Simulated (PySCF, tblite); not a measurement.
# C₃H₄BF₃S: geometry, infrared bands and NMR shifts

Wanted: the infrared bands and NMR shifts of C₃H₄BF₃S (`CBSC(F)=C(F)F`), by calculation.

Computed with tblite 0.8.0 and PySCF 2.14.0, with density-fitted response routines of our own, on a single molecule in the gas phase. Atoms are numbered from 0 throughout.

**1. Starting geometry**

12 atoms, charge 0, multiplicity 1; geometry from: force field or distance geometry start.

Bonds of the start (Å): C0–B1 1.55, B1–S2 1.88, S2–C3 1.79, C3–F4 1.36, C3–C5 1.34, C5–F6 1.36, C5–F7 1.37, C0–H8 1.12, C0–H9 1.11, C0–H10 1.12, B1–H11 1.21.

**2. Optimising the geometry with GFN2-xTB**

What the job is given:

```
{"job": {"kind": "relax", "xc": "GFN2-xTB", "basis": "xTB"}, "charge": 0, "multiplicity": 1}
C     -2.503800     0.197900    -0.117100
B     -1.278300    -0.709600     0.181800
S      0.359000    -0.315100    -0.652600
C      1.687800    -0.058300     0.520000
F      1.514500    -0.167300     1.866300
C      2.879500     0.227100    -0.032600
F      2.906400     0.297900    -1.392100
F      3.997800     0.445600     0.736600
H     -2.676300     0.149100    -1.219100
H     -3.424800    -0.151800     0.402100
H     -2.250200     1.254200     0.144600
H     -1.210400    -1.170500     1.300700
```

Launch:

```
$ OMP_NUM_THREADS=1 python probes_run.py task.json out
```

The driver reads the jobs from task.json and runs them one after another.

Output:

```text
step      E/eV     max force
  0    -736.82536    2.694
  1    -737.08392    1.796
  2    -737.34075    1.308
  3    -737.41705    0.873
  4    -737.46188    0.507
  5    -737.47656    0.342
  6    -737.49861    0.382
  7    -737.51019    0.395
  8    -737.52903    0.353
  9    -737.54706    0.445
 10    -737.56442    0.384
 11    -737.57774    0.450
 12    -737.59111    0.491
 13    -737.60410    0.328
 14    -737.61377    0.262
 15    -737.62054    0.245
 16    -737.62600    0.300
 17    -737.63156    0.255
 18    -737.63797    0.231
 19    -737.64549    0.264
 20    -737.65532    0.388
 21    -737.66853    0.484
 22    -737.68408    0.456
 23    -737.69881    0.355
 24    -737.70972    0.302
 25    -737.71726    0.288
 26    -737.72304    0.233
 27    -737.72771    0.216
 28    -737.73168    0.164
 29    -737.73519    0.222
 30    -737.73843    0.167
 31    -737.74128    0.120
 32    -737.74294    0.110
 33    -737.74447    0.123
 34    -737.74574    0.096
 35    -737.74713    0.107
 36    -737.74886    0.119
 37    -737.75094    0.126
 38    -737.75261    0.093
 39    -737.75352    0.069
 40    -737.75413    0.067
 41    -737.75486    0.101
 42    -737.75596    0.120
 43    -737.75730    0.103
 44    -737.75848    0.110
 45    -737.75935    0.087
 46    -737.76025    0.113
 47    -737.76135    0.113
 48    -737.76244    0.068
 49    -737.76293    0.047
 50    -737.76313    0.043
 51    -737.76328    0.038
 52    -737.76352    0.045
 53    -737.76382    0.040
 54    -737.76408    0.043
 55    -737.76425    0.035
 56    -737.76438    0.035
 57    -737.76451    0.035
 58    -737.76463    0.026
 59    -737.76469    0.019
 60    -737.76472    0.017
 61    -737.76475    0.018
 62    -737.76481    0.028
 63    -737.76497    0.042
 64    -737.76532    0.070
 65    -737.76589    0.093
 66    -737.76656    0.087
 67    -737.76715    0.044
 68    -737.76746    0.040
 69    -737.76768    0.046
 70    -737.76797    0.045
 71    -737.76835    0.037
 72    -737.76874    0.040
 73    -737.76892    0.045
 74    -737.76914    0.044
 75    -737.76944    0.052
 76    -737.76982    0.044
 77    -737.77010    0.033
 78    -737.77028    0.037
 79    -737.77040    0.025
 80    -737.77048    0.023
 81    -737.77055    0.019
 82    -737.77061    0.029
 83    -737.77066    0.026
 84    -737.77070    0.025
 85    -737.77075    0.020
 86    -737.77080    0.017
 87    -737.77085    0.011
 88    -737.77088    0.009
```

Along the way: (not every step is listed)

```csv
step,energy from step 0 (eV),largest force (eV/Å)
0,0.0000,2.6944
1,-0.2586,1.7963
2,-0.5154,1.3076
3,-0.5917,0.8734
4,-0.6365,0.5067
5,-0.6512,0.3424
6,-0.6732,0.3824
7,-0.6848,0.3949
8,-0.7037,0.3533
15,-0.7952,0.2452
22,-0.8587,0.4564
29,-0.9098,0.2220
36,-0.9235,0.1185
43,-0.9319,0.1029
50,-0.9378,0.0428
57,-0.9391,0.0348
64,-0.9400,0.0697
71,-0.9430,0.0369
78,-0.9449,0.0369
83,-0.9453,0.0262
84,-0.9453,0.0247
85,-0.9454,0.0200
86,-0.9454,0.0168
87,-0.9455,0.0115
88,-0.9455,0.0094
```

Close pairs (by a distance rule), those that changed most:

```csv
bond,before (Å),after (Å),change (Å)
B1–S2,1.880,1.781,-0.098
C5–F7,1.375,1.326,-0.049
B1–H11,1.212,1.167,-0.046
C5–F6,1.362,1.323,-0.038
C0–H8,1.116,1.087,-0.029
C0–H10,1.117,1.090,-0.028
C0–H9,1.114,1.090,-0.024
S2–C3,1.791,1.768,-0.023
```

The end geometry stands in the next job.

**3. Vibrational analysis with GFN2-xTB**

What the job is given:

```
{"job": {"kind": "ir", "xc": "GFN2-xTB", "basis": "xTB"}, "charge": 0, "multiplicity": 1}
C     -2.571072     0.093743    -0.165199
B     -1.133489    -0.009167     0.452086
S      0.252369    -0.036279    -0.666298
C      1.665814    -0.181773     0.384991
F      1.485387    -0.572587     1.654250
C      2.905581     0.052001    -0.043582
F      3.199534     0.447151    -1.271897
F      4.001225    -0.069573     0.693628
H     -2.583343     0.186968    -1.248398
H     -3.160301    -0.785277     0.096065
H     -3.113932     0.942013     0.251021
H     -0.946574    -0.067906     1.602027
```

Output:

```text
mode    cm-1     km/mol
  1      12.5      0.77
  2      80.0      1.25
  3      95.8      0.43
  4     106.8      0.36
  5     164.6      0.92
  6     185.7      2.19
  7     276.8      3.26
  8     293.9      3.63
  9     377.1     17.75
 10     428.7      7.97
 11     445.5      3.98
 12     458.6      3.01
 13     627.4     14.14
 14     651.4      2.40
 15     696.8      9.66
 16     829.4    119.34
 17     888.0     39.13
 18     972.6    287.65
 19    1019.3     10.31
 20    1106.3    195.95
 21    1140.9    152.25
 22    1214.0    226.53
 23    1386.6     43.61
 24    1471.0      2.07
 25    1479.3      6.09
 26    1734.4    118.76
 27    2682.5     57.59
 28    2999.4     11.89
 29    3018.8      9.48
 30    3044.5     17.84
```

Which atoms move in the most intense modes:

```csv
cm⁻¹,km/mol,atoms
829,119.3,"H9 26 %, H10 22 %, B1 21 %, C0 16 %"
973,287.6,"C3 49 %, F7 23 %, F6 12 %"
1106,195.9,"H11 43 %, B1 39 %"
1141,152.2,"C3 59 %, F4 25 %, C5 11 %"
1214,226.5,"C5 70 %, F6 16 %, F7 11 %"
1387,43.6,"H9 32 %, H10 31 %, H8 20 %, C0 17 %"
1734,118.8,"C5 55 %, C3 41 %"
2682,57.6,H11 92 %
```

**4. NMR shieldings: PBE0/pcSseg-1**

The job, as its differences from that of step 3:

```diff
@@ -1,2 +1,2 @@
-{"job": {"kind": "ir", "xc": "GFN2-xTB", "basis": "xTB"}, "charge": 0, "multiplicity": 1}
+{"job": {"kind": "nmr", "xc": "PBE0", "basis": "pcSseg-1"}, "charge": 0, "multiplicity": 1}
 C     -2.571072     0.093743    -0.165199
```

Level: GIAO PBE0/pcSseg-1 NMR shielding, non-relativistic, gas phase.

Output:

```text
coarse grid: 11712 points
cycle   1  E = -838.4364820698  dE =  1.180e+00  |g| = 7.827e-01  |ddm| = 3.242e+00
cycle   2  E = -838.2842643590  dE =  1.522e-01  |g| = 1.227e+00  |ddm| = 1.283e+00
cycle   3  E = -838.5491524415  dE = -2.649e-01  |g| = 8.613e-02  |ddm| = 8.425e-01
cycle   4  E = -838.5501915424  dE = -1.039e-03  |g| = 4.551e-02  |ddm| = 8.438e-02
cycle   5  E = -838.5505813616  dE = -3.898e-04  |g| = 8.969e-03  |ddm| = 3.607e-02
cycle   6  E = -838.5505919306  dE = -1.057e-05  |g| = 3.768e-03  |ddm| = 7.869e-03
cycle   7  E = -838.5505944606  dE = -2.530e-06  |g| = 4.868e-04  |ddm| = 2.896e-03
final grid: 112880 points
cycle   8  E = -838.6174703028  dE = -4.242e-05  |g| = 8.646e-03  |ddm| = 2.623e-02
cycle   9  E = -838.6174588609  dE =  1.144e-05  |g| = 1.151e-02  |ddm| = 1.540e-02
cycle  10  E = -838.6174874498  dE = -2.859e-05  |g| = 9.777e-04  |ddm| = 9.002e-03
cycle  11  E = -838.6174876050  dE = -1.552e-07  |g| = 3.244e-04  |ddm| = 1.000e-03
cycle  12  E = -838.6174876264  dE = -2.145e-08  |g| = 1.067e-04  |ddm| = 3.419e-04
cycle  13  E = -838.6174876290  dE = -2.552e-09  |g| = 2.732e-05  |ddm| = 9.938e-05
cycle  14  E = -838.6174876292  dE = -1.701e-10  |g| = 6.757e-06  |ddm| = 2.983e-05
converged SCF energy = -838.6174876292

GIAO shielding tensors (ppm)
atom      isotropic    diamagn.    paramagn.     s11        s22        s33       span
  0 C      177.340     252.011     -74.670    151.771    185.513    194.737     42.967
  1 B       34.072     192.264    -158.192    -26.350      0.169    128.398    154.748
  2 S      369.425    1058.899    -689.474    165.781    450.536    491.959    326.178
  3 C       50.417     256.318    -205.901     11.823     61.494     77.934     66.111
  4 F      348.456     472.694    -124.238    274.972    374.985    395.411    120.438
  5 C       20.514     249.482    -228.969    -39.396     44.180     56.756     96.152
  6 F      289.323     473.752    -184.429    260.520    292.839    314.609     54.088
  7 F      267.729     468.278    -200.548    236.656    279.430    287.103     50.447
  8 H       30.515      30.903      -0.388     26.207     30.601     34.737      8.530
  9 H       30.647      28.354       2.294     27.271     27.357     37.314     10.044
 10 H       30.540      28.469       2.070     27.065     27.447     37.107     10.042
 11 H       24.225      30.224      -5.999     19.414     24.067     29.195      9.781
```

Wall time 28 s (1 thread of Arm Neoverse V1, shared host); peak memory 0.73 GiB.

The references, computed at this level on geometries of the same kind, shield at (ppm): ¹H TMS 31.72, ¹³C TMS 186.9, ¹⁹F CFCl3 170.9, ¹¹B BF3·OEt2 100.1, ³³S CS2 504. Their shielding less the atom's gives the shift. The references are single molecules in the gas phase, so shifts against H2O, NH3, PH3, H3PO4 or CFCl3 are not on the usual liquid scales and can be off by tens of ppm. Atoms listed in one row are averaged.

```csv
atoms,environment,σ (ppm),δ (ppm),δ scaled to CDCl3
C5,fully substituted alkene carbon,20.5,166.4,160.5
C3,fully substituted alkene carbon,50.4,136.5,126.9
C0,methyl carbon bonded to B,177.3,9.6,7.4
H11,"hydrogen on a boron bonded to C, S",24.23,7.49,–
"H8, H9, H10",hydrogen on a methyl carbon bonded to B,30.57,1.15,1.19
B1,"boron bonded to C, S, H",34.1,66.0,–
S2,"sulfur bonded to C, B",369,134,–
F7,vinylic fluorine,267.7,-96.8,–
F6,vinylic fluorine,289.3,-118.4,–
F4,vinylic fluorine,348.5,-177.5,–
```

The scaled column applies a straight-line fit of computed shieldings to shifts measured in CDCl3, with any fitted terms for Cl, Br or S neighbours, and one for carbons that bear F (root-mean-square error 0.16 ppm for H, 1.9 ppm for C).

Charges from the same density, by scheme (e):

```csv
atoms,Mulliken,IAO,Hirshfeld,ESP fit
C0,-0.53,-0.57,-0.19,-0.73
B1,0.22,-0.02,0.11,0.47
S2,-0.04,0.20,0.02,-0.17
C3,0.00,0.06,0.02,-0.08
F4,-0.25,-0.24,-0.06,-0.09
C5,0.58,0.51,0.14,0.43
F6,-0.23,-0.23,-0.06,-0.14
F7,-0.23,-0.23,-0.06,-0.15
```

Mayer bond orders: C0–B1 1.05, B1–S2 1.18, S2–C3 1.00, C3–F4 0.94, C3–C5 1.69, C5–F6 1.03, C5–F7 1.03.

Orbitals, density, ELF and potential are computed afterwards from the orbital file.

Frontier orbitals at PBE0/pcSseg-1, with the share of their density that lies nearest to each atom:

```csv
orbital,energy (eV),lies on
HOMO,-7.17,"S2 26 %; C3, C5 about 23 % each; F4, F6, F7 about 6 % each"
LUMO,-1.24,B1 50 %; S2 13 %; H11 13 %
```

ELF in a plane through or near 10 of the atoms.

Ten even steps from '0' (0.00) to '9' (1.00):
```
0000000000000000000000000000
0000000000000000000000000000
0000000000000000000000000000
0000000110002210000000000000
0000024653016751006860000000
0000058886038982019993000000
0000068585059883029994000000
0000015761055424029992000000
0001212324273717366562000000
0003676438288287393553100000
0003756458546572766363100000
0002767323442142145452000000
0001488103773069961110000000
0000144017477079980000000000
0000000037886059990000000000
0000000014552029970000000000
0000000000100004310000000000
0000000000000000000000000000
0000000000000000000000000000
0000000000000000000000000000
```
The map spans 13.2 Å across and 8.4 Å up, centred on the molecule. Atoms in the plane (x, y in Å): C0 (2.6, 0.2), B1 (1.1, -0.3), S2 (-0.2, 0.8), C3 (-1.7, -0.2), F4 (-1.5, -1.5), C5 (-2.9, 0.3), F6 (-3.1, 1.6), F7 (-4.0, -0.4), H8 (2.6, 1.3), H11 (0.9, -1.5).

log10 of the density (e/Å³) in the same plane.

Values, 10 rows by 14 columns:
```
-4.0 -4.0 -4.0 -4.0 -4.0 -4.0 -4.0 -4.0 -4.0 -4.0 -4.0 -4.0 -4.0 -4.0
-4.0 -4.0 -4.0 -2.7 -2.6 -3.4 -2.8 -2.8 -3.5 -3.5 -3.5 -4.0 -4.0 -4.0
-4.0 -4.0 -2.6 -0.8 -0.6 -1.9 -1.5 -1.4 -2.2 -1.8 -1.9 -3.0 -4.0 -4.0
-4.0 -4.0 -1.9  0.4  0.6 -1.2 -0.3 -0.2 -1.4 -0.4 -0.5 -2.1 -3.7 -4.0
-4.0 -2.9 -1.2 -0.3  0.3 -0.4  0.1  0.3 -0.5  0.2 -0.1 -1.6 -3.2 -4.0
-4.0 -2.0  0.0  0.8  0.1  1.7 -0.2 -0.2  1.4  0.2  0.0 -1.5 -3.1 -4.0
-4.0 -2.5 -0.7 -0.1 -1.0  0.5 -0.4 -0.6  0.0 -1.0 -1.3 -2.1 -3.6 -4.0
-4.0 -4.0 -2.4 -2.0 -1.2  0.5 -0.4 -1.1 -0.7 -2.0 -2.6 -3.3 -4.0 -4.0
-4.0 -4.0 -4.0 -4.0 -2.5 -1.5 -1.9 -2.4 -2.2 -3.0 -3.8 -4.0 -4.0 -4.0
-4.0 -4.0 -4.0 -4.0 -4.0 -4.0 -4.0 -3.7 -3.6 -4.0 -4.0 -4.0 -4.0 -4.0
```
The map spans 13.2 Å across and 8.4 Å up, centred on the molecule. Atoms in the plane (x, y in Å): C0 (2.6, 0.2), B1 (1.1, -0.3), S2 (-0.2, 0.8), C3 (-1.7, -0.2), F4 (-1.5, -1.5), C5 (-2.9, 0.3), F6 (-3.1, 1.6), F7 (-4.0, -0.4), H8 (2.6, 1.3), H11 (0.9, -1.5).

On the surface of density 0.002 e/bohr³ the electrostatic potential runs from -0.45 V near F4 to 0.98 V near B1.

**5. Results**

| quantity | value |
| --- | --- |
| strongest single infrared mode (GFN2-xTB) | 973 cm⁻¹, 288 km/mol |
| zero-point energy (GFN2-xTB) | 42.7 kcal/mol |
| ¹³C shifts against TMS (PBE0/pcSseg-1) | 166.4, 136.5, 9.6 ppm |
| ¹H shifts against TMS (PBE0/pcSseg-1, means over atoms taken as alike) | 7.49, 1.15 ppm |
| ¹¹B shifts against BF3·OEt2 (PBE0/pcSseg-1) | 66.0 ppm |
| ³³S shifts against CS2 (PBE0/pcSseg-1) | 134 ppm |
| ¹⁹F shifts against CFCl3 (PBE0/pcSseg-1) | -96.8, -118.4, -177.5 ppm |
| surface potential, least and greatest | -0.45 V and 0.98 V |

What this shows: The optimisation took 88 steps and gained 0.946 eV; among the close pairs (by a distance rule), B1–S2 changed most, from 1.880 to 1.781 Å. No mode is imaginary among the 30: a minimum at this level. The strongest single mode, at 973 cm⁻¹, moves mainly C3 and F7. Unscaled tight-binding wavenumbers are off by several per cent, some by more. Its intensities can rank the bands wrongly. At PBE0/pcSseg-1: The widest tensor belongs to S2: span 326 ppm, with a paramagnetic part of -689 ppm. At PBE0/pcSseg-1, counted by nearest atom on the grid, the HOMO lies on S2 26 %; C3, C5 about 23 % each, the LUMO on B1 50 %; S2 13 %.
